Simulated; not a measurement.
# TaN: levels of theory, part 3 of 4

Aim: for TaN, compare levels of theory.

DFT PBE, scalar-relativistic, plane waves, PAW, and further levels as typed in the inputs. Earlier steps stand in the parts before.

### 4 Relaxing cell and atoms: PBEsol

input.yaml reads:

```yaml
crystal:
  lattice:
    - [0.0, 4.4, 4.4]
    - [4.4, 0.0, 4.4]
    - [4.4, 4.4, 0.0]
  atoms:
    - { symbol: Ta, position: [0.0, 0.0, 0.0] }
    - { symbol: Ta, position: [0.0, 0.0, 0.5] }
    - { symbol: Ta, position: [0.0, 0.5, 0.0] }
    - { symbol: Ta, position: [1.0, 0.5, 0.5] }
    - { symbol: Ta, position: [0.5, 0.0, 0.0] }
    - { symbol: Ta, position: [0.5, 1.0, 0.5] }
    - { symbol: Ta, position: [0.5, 0.5, 0.0] }
    - { symbol: Ta, position: [0.5, 0.5, 0.5] }
    - { symbol: "N", position: [0.25, 0.25, 0.25] }
    - { symbol: "N", position: [0.25, 0.25, 0.75] }
    - { symbol: "N", position: [0.25, 0.75, 0.25] }
    - { symbol: "N", position: [0.25, 0.75, 0.75] }
    - { symbol: "N", position: [0.75, 0.25, 0.25] }
    - { symbol: "N", position: [0.75, 0.25, 0.75] }
    - { symbol: "N", position: [0.75, 0.75, 0.25] }
    - { symbol: "N", position: [0.75, 0.75, 0.75] }
scf:
  occupations: { method: gaussian, width: 0.1 }
output:
  forces: true
  stress: true
  eigenvalues: true
hamiltonian:
  xc: pbesol
relax:
  f_tol: 0.01
  max_steps: 60
  cell: { stress_tol: 0.05 }
kpoints:
  mp_grid: { grid: [8, 8, 8] }
```

Started as:

```console
dft run input.yaml --threads 4 --pin off --max-ram 10240MiB --backend cpu --events-out ev --progress --plain --runs-dir out
```

Output:

```text
Warning: RAYON_NUM_THREADS=4 ignored (pool sized by the plan → 4); use --threads N
Engine: dft, x86_64-unknown-linux-gnu
Pseudopotentials: kind: paw
Pseudopotential: Ta, paw, valence charge 13, recommended cutoff 420 eV (normal), Ta.paw
Pseudopotential: N, paw, valence charge 5, recommended cutoff 420 eV (normal), N.paw
Functional definition: PBEsol
  exchange = pbesol_x
  correlation = pbesol_c
Crystal: 16 atoms, lattice volume = 170.368 Å³
Basis set: ecut = 420 eV, 3383 PW (Γ), exchange–correlation on 90×90×90 points (8 copies of the dense FFT grid, shifted against one another)
Bands: 88, of which v1, the nominal top of the filled ones, is band 72 counted from 1 (71 counted from 0)
Symmetry: 384 space group operations
Space group: Fm-3m (ITA 225), of the structure as read, at distance tolerance 5.5e-5 Å
k-points: 29 of 512
Non-local potential: Ta, projectors of the file, l = 0: 3, l = 1: 2, l = 2: 2, l = 3: 1
Non-local potential: N, projectors of the file, l = 0: 2, l = 1: 2, l = 2: 1
PAW form: soft (Blöchl's): semilocal exchange-correlation on the pseudo side does not see the compensation charge
PAW frozen core: Ta, regenerated for the run's functional, and the local potential with it (the file was generated under x = pbe(κ = 0.804, μ = 0.2195149727645171), c = pbe(β = 0.06672455060314922))
PAW frozen core: N, regenerated for the run's functional, and the local potential with it (the file was generated under x = pbe(κ = 0.804, μ = 0.2195149727645171), c = pbe(β = 0.06672455060314922))
PAW one-centre angular grid: Ta, 590 points (default); XC on 64 Gauss nodes
PAW one-centre angular grid: N, 110 points (default); XC on 64 Gauss nodes
Initial density: superposition of atomic densities (neutral atoms: chi_scale 0, normalization atom), corrected by the library's trained network
Initial wavefunctions: pseudopotential atomic-orbital guess
Functional: x = pbesol(κ = 0.804, μ = 0.12345679012345678), c = pbesol(β = 0.046)
SCF iter   1: F=—  HF=-81496.505170 eV  |F-HF|=—  |Δ(HF+E_count)|=         —  Δρ=1.42e-2  dr2=3.57e-1  ethr=1.77e-3  ⟨swp⟩=5.4  Hψ=9625  notcnv=0
preconditioner: auto → Kerker (q_TF=auto, 2.653 Å⁻¹)  [metal: Δε(μ)=0.060 eV  Ē_g=9.533 eV  σ=0.100 eV  W_gap=0.31  n_scr=58 (ndim 8)  ℏωp=25.4 eV  f_vac=0.000  D(μ)=9.11/eV (n_scr^D=64)]
SCF iter   2: F=—  HF=-81496.427058 eV  |F-HF|=—  |Δ(HF+E_count)|=   7.81e-2  Δρ=4.76e-3  dr2=4.39e-2  ethr=2.48e-4  ⟨swp⟩=2.0  Hψ=3665  notcnv=0  defer=31
SCF iter   3: F=—  HF=-81496.417238 eV  |F-HF|=—  |Δ(HF+E_count)|=   9.82e-3  Δρ=9.79e-4  dr2=1.05e-3  ethr=3.05e-5  ⟨swp⟩=2.0  Hψ=3440  notcnv=0  defer=31
SCF iter   4: F=—  HF=-81496.417028 eV  |F-HF|=—  |Δ(HF+E_count)|=   2.10e-4  Δρ=1.54e-4  dr2=2.50e-5  ethr=7.27e-7  ⟨swp⟩=2.0  Hψ=3346  notcnv=0  defer=31
SCF iter   5: F=—  HF=-81496.417178 eV  |F-HF|=—  |Δ(HF+E_count)|=   1.51e-4  Δρ=2.60e-5  dr2=1.11e-6  ethr=1.73e-8  ⟨swp⟩=2.0  Hψ=3471  notcnv=0  defer=37
SCF iter   6: F=-81496.417178 eV  HF=-81496.417178 eV  |F-HF|=1.30e-9  |Δ(HF+E_count)|=   1.41e-7  Δρ=3.88e-6  dr2=1.74e-8  ethr=6.94e-11  ⟨swp⟩=10.5  Hψ=10756  notcnv=0
SCF 1 converged in 6 iterations: F = -81496.417178 eV  dr2 = 1.74e-8
relax step   1: F+E_penalty+E_count = -81496.41717825 eV  Δ(F+E_penalty+E_count) = +0.000e0 eV  max|allowed force component| = 6.991e-26 eV/Å  Δτ_max = 0.0000 Å  P = -5.683 GPa  Ω = 170.368 Å³  (6 SCF iters, dr2 threshold 1.00e-7 eV, accepted)
Crystal: 16 atoms, lattice volume = 166.245 Å³
Basis set: ecut = 420 eV, 3287 PW (Γ), exchange–correlation on 90×90×90 points (8 copies of the dense FFT grid, shifted against one another)
Initial density: handed on by an earlier stage of this run
Initial wavefunctions: those handed on with the density
iter 1 solved again at ethr=1.72e-5 eV; its pass at ethr=3.10e-3 eV (dr2=2.48e-2 eV) is discarded
SCF iter   1: F=—  HF=-81496.473720 eV  |F-HF|=—  |Δ(HF+E_count)|=         —  Δρ=4.08e-3  dr2=2.70e-2  ethr=1.72e-5  ⟨swp⟩=1.2  Hψ=11845  notcnv=0
preconditioner: auto → Kerker (q_TF=auto, 2.664 Å⁻¹)  [metal: Δε(μ)=0.018 eV  Ē_g=9.806 eV  σ=0.100 eV  W_gap=0.10  n_scr=58 (ndim 8)  ℏωp=25.8 eV  f_vac=0.000  D(μ)=8.94/eV (n_scr^D=64)]
SCF iter   2: F=—  HF=-81496.468070 eV  |F-HF|=—  |Δ(HF+E_count)|=   5.65e-3  Δρ=1.45e-3  dr2=3.73e-3  ethr=1.72e-5  ⟨swp⟩=2.0  Hψ=3457  notcnv=0
SCF iter   3: F=—  HF=-81496.467271 eV  |F-HF|=—  |Δ(HF+E_count)|=   7.99e-4  Δρ=3.14e-4  dr2=9.97e-5  ethr=2.59e-6  ⟨swp⟩=2.0  Hψ=3657  notcnv=0
SCF iter   4: F=—  HF=-81496.467430 eV  |F-HF|=—  |Δ(HF+E_count)|=   1.59e-4  Δρ=3.34e-5  dr2=1.23e-6  ethr=1.11e-9  ⟨swp⟩=5.5  Hψ=12466  notcnv=0
iter 5 did not close the SCF: its close was put off for the readings that it lacked (scf_convergence_deferred on its scf_iter line)
SCF iter   5: F=-81496.467430 eV  HF=-81496.467430 eV  |F-HF|=1.43e-8  |Δ(HF+E_count)|=   7.13e-8  Δρ=6.85e-6  dr2=5.72e-8  ethr=8.56e-10  ⟨swp⟩=2.8  Hψ=4573  notcnv=0
SCF iter   6: F=-81496.467430 eV  HF=-81496.467430 eV  |F-HF|=8.73e-11  |Δ(HF+E_count)|=   7.04e-9  Δρ=1.47e-6  dr2=2.04e-9  ethr=3.97e-11  ⟨swp⟩=1.0  Hψ=7060  notcnv=0
SCF 2 converged in 6 iterations: F = -81496.467430 eV  dr2 = 2.04e-9
relax step   2: F+E_penalty+E_count = -81496.46742982 eV  Δ(F+E_penalty+E_count) = -5.025e-2 eV  max|allowed force component| = 4.045e-26 eV/Å  Δτ_max = 0.0000 Å  P = +3.014 GPa  Ω = 166.245 Å³  energy of the carried Pulay correction = +1.347e-2 eV  (6 SCF iters, dr2 threshold 1.60e-6 eV, accepted)
Crystal: 16 atoms, lattice volume = 167.651 Å³
iter 1 solved again at ethr=2.51e-6 eV; its pass at ethr=3.10e-3 eV (dr2=3.61e-3 eV) is discarded
SCF iter   1: F=—  HF=-81496.476184 eV  |F-HF|=—  |Δ(HF+E_count)|=         —  Δρ=1.44e-3  dr2=3.40e-3  ethr=2.51e-6  ⟨swp⟩=2.0  Hψ=10911  notcnv=0
preconditioner: auto → Kerker (q_TF=auto, 2.660 Å⁻¹)  [metal: Δε(μ)=0.014 eV  Ē_g=9.716 eV  σ=0.100 eV  W_gap=0.08  n_scr=58 (ndim 8)  ℏωp=25.7 eV  f_vac=0.000  D(μ)=8.99/eV (n_scr^D=64)]
SCF iter   2: F=—  HF=-81496.475478 eV  |F-HF|=—  |Δ(HF+E_count)|=   7.06e-4  Δρ=5.09e-4  dr2=4.67e-4  ethr=2.36e-6  ⟨swp⟩=2.0  Hψ=3437  notcnv=0
SCF iter   3: F=—  HF=-81496.475572 eV  |F-HF|=—  |Δ(HF+E_count)|=   9.35e-5  Δρ=1.10e-4  dr2=1.28e-5  ethr=3.24e-7  ⟨swp⟩=2.0  Hψ=3636  notcnv=0
iter 4 did not close the SCF: its close was put off for the readings that it lacked (scf_convergence_deferred on its scf_iter line)
SCF iter   4: F=-81496.475569 eV  HF=-81496.475569 eV  |F-HF|=9.90e-9  |Δ(HF+E_count)|=   2.56e-6  Δρ=1.16e-5  dr2=1.34e-7  ethr=8.89e-9  ⟨swp⟩=2.9  Hψ=4674  notcnv=0
iter 5 did not close the SCF: its close was put off for the readings that it lacked (scf_convergence_deferred on its scf_iter line)
SCF iter   5: F=-81496.475569 eV  HF=-81496.475569 eV  |F-HF|=1.64e-9  |Δ(HF+E_count)|=   1.86e-8  Δρ=2.35e-6  dr2=7.20e-9  ethr=9.29e-11  ⟨swp⟩=1.8  Hψ=3874  notcnv=0
SCF iter   6: F=-81496.475569 eV  HF=-81496.475569 eV  |F-HF|=0.00e0  |Δ(HF+E_count)|=  9.17e-10  Δρ=5.01e-7  dr2=2.27e-10  ethr=5.00e-12  ⟨swp⟩=1.6  Hψ=7579  notcnv=0
SCF 3 converged in 6 iterations: F = -81496.475569 eV  dr2 = 2.27e-10
relax step   3: F+E_penalty+E_count = -81496.47556925 eV  Δ(F+E_penalty+E_count) = -8.139e-3 eV  max|allowed force component| = 1.265e-26 eV/Å  Δτ_max = 0.0000 Å  P = -0.080 GPa  Ω = 167.651 Å³  energy of the carried Pulay correction = +8.840e-3 eV  (6 SCF iters, dr2 threshold 1.60e-6 eV, accepted)
[... 15 lines left out ...]
relax step   4: F+E_penalty+E_count = -81496.47569950 eV  Δ(F+E_penalty+E_count) = -1.302e-4 eV  max|allowed force component| = 2.984e-27 eV/Å  Δτ_max = 0.0000 Å  P = -0.001 GPa  Ω = 167.614 Å³  energy of the carried Pulay correction = +8.961e-3 eV  (7 SCF iters, dr2 threshold 1.62e-8 eV, accepted)
[... 15 lines left out ...]
relax step   5: F+E_penalty+E_count = -81496.46765573 eV  Δ(F+E_penalty+E_count) = +8.044e-3 eV  max|allowed force component| = 2.912e-27 eV/Å  Δτ_max = 0.0000 Å  P = -0.082 GPa  Ω = 167.614 Å³  stress off target by 8.22e-2 GPa  SCF on the basis re-selected at this cell (its energy is not comparable with the rows above)  (8 SCF iters)
[... 16 lines left out ...]
relax step   6: F+E_penalty+E_count = -81496.46778986 eV  Δ(F+E_penalty+E_count) = -1.341e-4 eV  max|allowed force component| = 3.343e-27 eV/Å  Δτ_max = 0.0000 Å  P = -0.000 GPa  Ω = 167.576 Å³  energy of the carried Pulay correction = +1.243e-4 eV  (7 SCF iters, dr2 threshold 1.69e-8 eV, accepted)
iter 1 solved again at ethr=4.49e-8 eV; its pass at ethr=3.10e-3 eV (dr2=6.46e-5 eV) is discarded
SCF iter   1: F=—  HF=-81496.467393 eV  |F-HF|=—  |Δ(HF+E_count)|=         —  Δρ=2.04e-6  dr2=9.47e-10  ethr=4.49e-8  ⟨swp⟩=3.7  Hψ=16911  notcnv=0
eigensolver tolerance schedule: the retry pair's looser diagonalisation over-reported the residual by 68201.51 of it (diagonalisation noise at 75.07 of the residual, at the tolerance the schedule requests for it); recorded, not acted on — ethr = c·dr2/N_el stays at c = 1.0e-1
preconditioner: auto → Kerker (q_TF=auto, 2.660 Å⁻¹)  [metal: Δε(μ)=0.015 eV  Ē_g=9.726 eV  σ=0.100 eV  W_gap=0.08  n_scr=58 (ndim 8)  ℏωp=25.7 eV  f_vac=0.000  D(μ)=8.99/eV (n_scr^D=64)]
SCF iter   2: F=—  HF=-81496.467595 eV  |F-HF|=—  |Δ(HF+E_count)|=   2.02e-4  Δρ=1.13e-6  dr2=3.33e-10  ethr=1.00e-12  ⟨swp⟩=3.7  Hψ=6892  notcnv=0
iter 3 did not close the SCF: its close was put off for the readings that it lacked (scf_convergence_deferred on its scf_iter line)
SCF iter   3: F=-81496.467595 eV  HF=-81496.467595 eV  |F-HF|=5.82e-11  |Δ(HF+E_count)|=  3.06e-10  Δρ=2.95e-7  dr2=1.06e-10  ethr=1.00e-12  ⟨swp⟩=2.0  Hψ=3575  notcnv=0
iter 4 did not close the SCF: its close was put off for the readings that it lacked (scf_convergence_deferred on its scf_iter line)
SCF iter   4: F=-81496.467595 eV  HF=-81496.467595 eV  |F-HF|=2.91e-11  |Δ(HF+E_count)|=  1.46e-11  Δρ=1.17e-7  dr2=1.44e-11  ethr=1.00e-12  ⟨swp⟩=1.0  Hψ=2552  notcnv=0
iter 5 did not close the SCF: its close was put off for the readings that it lacked (scf_convergence_deferred on its scf_iter line)
SCF iter   5: F=-81496.467595 eV  HF=-81496.467595 eV  |F-HF|=1.46e-11  |Δ(HF+E_count)|=  2.91e-11  Δρ=2.05e-8  dr2=5.84e-13  ethr=1.00e-12  ⟨swp⟩=1.0  Hψ=2552  notcnv=0
iter 6 did not close the SCF: its close was put off for the readings that it lacked (scf_convergence_deferred on its scf_iter line)
SCF iter   6: F=-81496.467595 eV  HF=-81496.467595 eV  |F-HF|=2.91e-11  |Δ(HF+E_count)|=  1.46e-11  Δρ=5.27e-9  dr2=4.18e-14  ethr=1.00e-12  ⟨swp⟩=1.0  Hψ=2552  notcnv=0
SCF iter   7: F=-81496.467595 eV  HF=-81496.467595 eV  |F-HF|=1.46e-11  |Δ(HF+E_count)|=    0.00e0  Δρ=1.64e-9  dr2=3.94e-15  ethr=1.00e-12  ⟨swp⟩=1.4  Hψ=5550  notcnv=0
SCF 7 converged in 7 iterations: F = -81496.467595 eV  dr2 = 3.94e-15
relax step   7: F+E_penalty+E_count = -81496.46759457 eV  Δ(F+E_penalty+E_count) = +1.953e-4 eV  max|allowed force component| = 9.487e-28 eV/Å  Δτ_max = 0.0000 Å  P = -0.001 GPa  Ω = 167.576 Å³  stress off target by 1.07e-3 GPa  SCF on the basis re-selected at this cell (its energy is not comparable with the rows above)  (7 SCF iters)
basis re-selected at this cell: Δ(F+E_penalty+E_count) = +1.953e-4 eV, ΔP = -0.001 GPa vs the last step (what re-selecting the basis moved, of the pressure what is left beyond the Pulay correction that the steps carried, after the strain that the cell walked since its last selection, with what the two solves' SCF thresholds leave and, on support functions, any second-order correction that the steps lacked; it is no measure of the basis error at this ecutwfc). This SCF's stress stands 1.07e-3 GPa from its target on what of the cell is left free (relax.cell.stress_tol is 5.00e-2 GPa) and its largest allowed force component is 9.49e-28 eV/Å (relax.f_tol is 1.00e-2 eV/Å): within both
SCF converged after 7 iterations
Free energy (F): -81496.467595 eV
Harris-Foulkes:  -81496.467595 eV  (|F-HF|=1.46e-11)
Internal energy: -81496.422622 eV  (E = F + TS)
E sigma→0 (E₀):  -81496.445108 eV
Entropy (-TS):   -0.044973 eV (-2.811 meV/atom)
Fermi energy:    21.874558 eV
--- Per-component energies (eV) ---
  E_band       = -327.229795
  E_kinetic    = 4012.981636
  E_local      = -4596.888743  (includes V_loc(G=0)·N_el)
  E_nonlocal   = 503.700926
  E_hartree    = 1546.679657
  E_xc         = -2227.398734
  E_vxc        = -2259.036708  (∫ρ·V_xc dr)
  E_paw        = -67164.802437  (= ΣΔE_a)
  E_vpaw       = -1081.348132  (= ΣTr[D̂ρ^β])
  E_aug_tail   = 0.001915  (compensation charges beyond the density's cutoff)
  E_ewald      = -13572.630804
  E_core_change = 1.933962  (= ΣΔE_core)
  E_smearing   = -0.044973  (= −TS)
  E_closure    = 0.000000  (closes the sum)
  Σ components = -81496.467595   (vs F -81496.467595, Δ=0.00e0)
--- Forces (eV/Å), atoms counted from 1 ---
  atom   1  Ta     0.00000000    -0.00000000     0.00000000
  atom   2  Ta     0.00000000    -0.00000000     0.00000000
  atom   3  Ta     0.00000000    -0.00000000     0.00000000
  atom   4  Ta     0.00000000    -0.00000000    -0.00000000
  atom   5  Ta     0.00000000    -0.00000000     0.00000000
  atom   6  Ta     0.00000000    -0.00000000    -0.00000000
  atom   7  Ta     0.00000000    -0.00000000    -0.00000000
  atom   8  Ta     0.00000000    -0.00000000     0.00000000
  atom   9  N      0.00000000    -0.00000000     0.00000000
  atom  10  N      0.00000000    -0.00000000     0.00000000
  atom  11  N      0.00000000    -0.00000000    -0.00000000
  atom  12  N      0.00000000    -0.00000000    -0.00000000
  atom  13  N      0.00000000     0.00000000    -0.00000000
  atom  14  N      0.00000000     0.00000000     0.00000000
  atom  15  N      0.00000000    -0.00000000     0.00000000
  atom  16  N     -0.00000000     0.00000000     0.00000000
  max |Σ_I F_I| component: 2.78e-27 eV/Å
--- Stress (GPa, compression-positive) ---
       -0.001074      -0.000000      -0.000000
        0.000000      -0.001074       0.000000
        0.000000      -0.000000      -0.001074
  P = ⅓ Tr σ = -0.0011 GPa (-0.011 kbar)
--- Band table (eV; the first three rows and the last of 29) ---
  k-point 0: bands = ["-47.4948", "-47.4334", "-47.4334", "-47.4334", "-47.4334", "-47.4132", "-47.4132", "-47.4132", "-14.6550", "-14.6550", "-14.6550", "-14.6550", "-14.5161", "-14.5161", "-14.5161", "-14.0430", "-14.0430", "-14.0430", "-14.0430", "-14.0430", "-14.0430", "-13.8263", "-13.8263", "-13.8263", "-13.8263", "-13.8263", "-13.8263", "-13.8263", "-13.8263", "-13.7396", "-13.7396", "-13.7396", "2.9737", "4.2281", "4.2281", "4.2281", "6.1182", "6.1182", "6.1182", "6.1182", "11.3675", "11.3675", "11.3675", "11.3675", "14.1851", "14.1851", "14.1851", "14.1851", "14.1851", "14.1851", "14.1851", "14.1851", "15.2147", "15.2147", "15.2147", "16.2901", "16.2901", "16.2901", "17.2340", "17.2340", "17.2340", "17.2340", "17.2340", "17.2340", "18.0447", "18.0447", "18.0447", "19.7225", "19.7225", "19.7225", "21.9301", "21.9301", "23.5366", "23.8445", "23.8445", "23.8445", "23.8445", "23.8445", "23.8445", "23.8445", "23.8445", "23.9361", "23.9361", "23.9361", "23.9361", "24.0416", "24.0416", "24.0416"]
  k-point 1: bands = ["-47.4924", "-47.4358", "-47.4326", "-47.4326", "-47.4326", "-47.4140", "-47.4140", "-47.4140", "-14.6386", "-14.6386", "-14.6386", "-14.6227", "-14.5018", "-14.5018", "-14.5018", "-14.0562", "-14.0562", "-14.0562", "-14.0349", "-14.0349", "-14.0349", "-13.8476", "-13.8476", "-13.8476", "-13.8347", "-13.8347", "-13.8347", "-13.8230", "-13.8230", "-13.7774", "-13.7430", "-13.7430", "3.0718", "4.2901", "4.2901", "4.2901", "5.9484", "6.0302", "6.0302", "6.0302", "11.5113", "11.5113", "11.5113", "11.5956", "14.2358", "14.2358", "14.2358", "14.2702", "14.2702", "14.2725", "14.2725", "14.2725", "15.1112", "15.1112", "15.1112", "16.0365", "16.0365", "16.0365", "17.0626", "17.0626", "17.0626", "17.4819", "17.4819", "17.4819", "17.5227", "17.6915", "17.6915", "19.8851", "19.8851", "19.9597", "22.3339", "22.3339", "23.2318", "23.2318", "23.2318", "23.3745", "23.6127", "23.6127", "23.8267", "23.8944", "23.8944", "23.8944", "23.9475", "23.9475", "23.9475", "24.2694", "24.2694", "24.2694"]
  k-point 2: bands = ["-47.4858", "-47.4424", "-47.4304", "-47.4304", "-47.4304", "-47.4162", "-47.4162", "-47.4162", "-14.5930", "-14.5930", "-14.5930", "-14.5298", "-14.4676", "-14.4676", "-14.4676", "-14.0868", "-14.0868", "-14.0868", "-14.0119", "-14.0119", "-14.0119", "-13.9064", "-13.9064", "-13.9064", "-13.8835", "-13.8587", "-13.8587", "-13.8587", "-13.8138", "-13.8138", "-13.7525", "-13.7525", "3.3552", "4.4693", "4.4693", "4.4693", "5.5111", "5.7906", "5.7906", "5.7906", "11.9228", "11.9228", "11.9228", "12.2121", "14.3774", "14.3774", "14.3774", "14.5236", "14.5236", "14.5284", "14.5284", "14.5284", "14.7697", "14.7697", "14.7697", "15.5512", "15.5512", "15.5512", "16.4709", "16.6202", "16.6202", "16.6202", "16.9655", "16.9655", "18.0460", "18.0460", "18.0460", "20.2613", "20.2613", "20.3074", "22.0931", "22.0931", "22.0931", "22.4844", "23.0165", "23.0165", "23.3117", "23.3117", "24.0408", "24.0408", "24.0408", "24.0462", "24.0462", "24.0462", "24.5679", "24.8603", "24.8603", "24.8603"]
  k-point 28: bands = ["-47.4480", "-47.4480", "-47.4480", "-47.4480", "-47.4191", "-47.4191", "-47.4191", "-47.4191", "-14.3723", "-14.3723", "-14.3723", "-14.3723", "-14.2774", "-14.2774", "-14.2774", "-14.2774", "-14.2274", "-14.2274", "-14.2274", "-14.2274", "-13.9509", "-13.9509", "-13.9509", "-13.9509", "-13.9458", "-13.9458", "-13.9458", "-13.9458", "-13.8325", "-13.8325", "-13.8325", "-13.8325", "4.6912", "4.6912", "4.6912", "4.6912", "5.1966", "5.1966", "5.1966", "5.1966", "13.3053", "13.3053", "13.3053", "13.3053", "13.3533", "13.3533", "13.3533", "13.3533", "14.9288", "14.9288", "14.9288", "14.9288", "15.0289", "15.0289", "15.0289", "15.0289", "15.4399", "15.4399", "15.4399", "15.4399", "15.8206", "15.8206", "15.8206", "15.8206", "19.6342", "19.6342", "19.6342", "19.6342", "21.8641", "21.8641", "21.8641", "21.8641", "22.1738", "22.1738", "22.1738", "22.1738", "23.1865", "23.1865", "23.1865", "23.1865", "23.5621", "23.5621", "23.5621", "23.5621", "24.1082", "24.1082", "24.1082", "24.1082"]
--- Relaxed structure (5 steps of the walk, 5 accepted, 2 SCFs on fresh bases) ---
  F+E_penalty+E_count = -81496.46759457 eV   max|allowed force component| = 9.487e-28 eV/Å   (the final SCF, on the basis selected at the relaxed cell)
  cell:  # Å, volume = 167.5759 Å³
    - [1.1311725913028209e-32, 4.375831128829929, 4.375831128829929]
    - [4.375831128829929, 7.920118903632082e-33, 4.375831128829929]
    - [4.375831128829929, 4.375831128829929, 1.4582317836643067e-32]
  atoms:
    - { symbol: Ta, position: [1.3830225352905774e-34, -1.0159833295066956e-34, -5.969374039465747e-35] }
    - { symbol: Ta, position: [9.207732933185808e-34, 9.207732933185808e-34, 0.5] }
    - { symbol: Ta, position: [0.0, 0.5, 0.0] }
    - { symbol: Ta, position: [1.0, 0.5, 0.5] }
    - { symbol: Ta, position: [0.5, 0.0, 0.0] }
    - { symbol: Ta, position: [0.5, 1.0, 0.5] }
    - { symbol: Ta, position: [0.5, 0.5, 0.0] }
    - { symbol: Ta, position: [0.5, 0.5, 0.5] }
    - { symbol: N, position: [0.25, 0.25, 0.25] }
    - { symbol: N, position: [0.25, 0.25, 0.75] }
    - { symbol: N, position: [0.25, 0.75, 0.25] }
    - { symbol: N, position: [0.25, 0.75, 0.75] }
    - { symbol: N, position: [0.75, 0.25, 0.25] }
    - { symbol: N, position: [0.75, 0.25, 0.75] }
    - { symbol: N, position: [0.75, 0.75, 0.25] }
    - { symbol: N, position: [0.75, 0.75, 0.75] }
```

It took 33 s on 4 threads of Intel Xeon 6975P-C (Granite Rapids), shared host; peak memory 0.91 GiB.

Relaxation path:

| step | E - E(step 1) (eV/cell) | largest force component (eV/Å) | pressure (GPa) | volume (Å³) |
| --- | --- | --- | --- | --- |
| 1 | 0.0000 | 0.0000 | -5.68 | 170.37 |
| 2 | -0.0503 | 0.0000 | 3.01 | 166.24 |
| 3 | -0.0584 | 0.0000 | -0.08 | 167.65 |
| 4 | -0.0585 | 0.0000 | 0.00 | 167.61 |
| 5 | -0.0505 | 0.0000 | -0.08 | 167.61 |
| 6 | -0.0506 | 0.0000 | 0.00 | 167.58 |
| 7 | -0.0504 | 0.0000 | 0.00 | 167.58 |

Step 1 is the start. Steps 5, 7 each repeat the geometry before them on a plane-wave basis chosen anew, so the energy can jump there without any move.

|  | before | after | change |
| --- | --- | --- | --- |
| a (Å) | 6.223 | 6.188 | -0.5 % |
| b (Å) | 6.223 | 6.188 | -0.5 % |
| c (Å) | 6.223 | 6.188 | -0.5 % |
| volume (Å³/atom) | 10.65 | 10.47 | -1.6 % |
| shortest distance (Å) | 2.200 | 2.188 | -0.5 % |
| space group (0.01 Å) | Fm-3m | Fm-3m | same |

The run keeps the 384 symmetry operations of the start, so it could not have lowered the symmetry.

(Continued in part 4 of 4.)
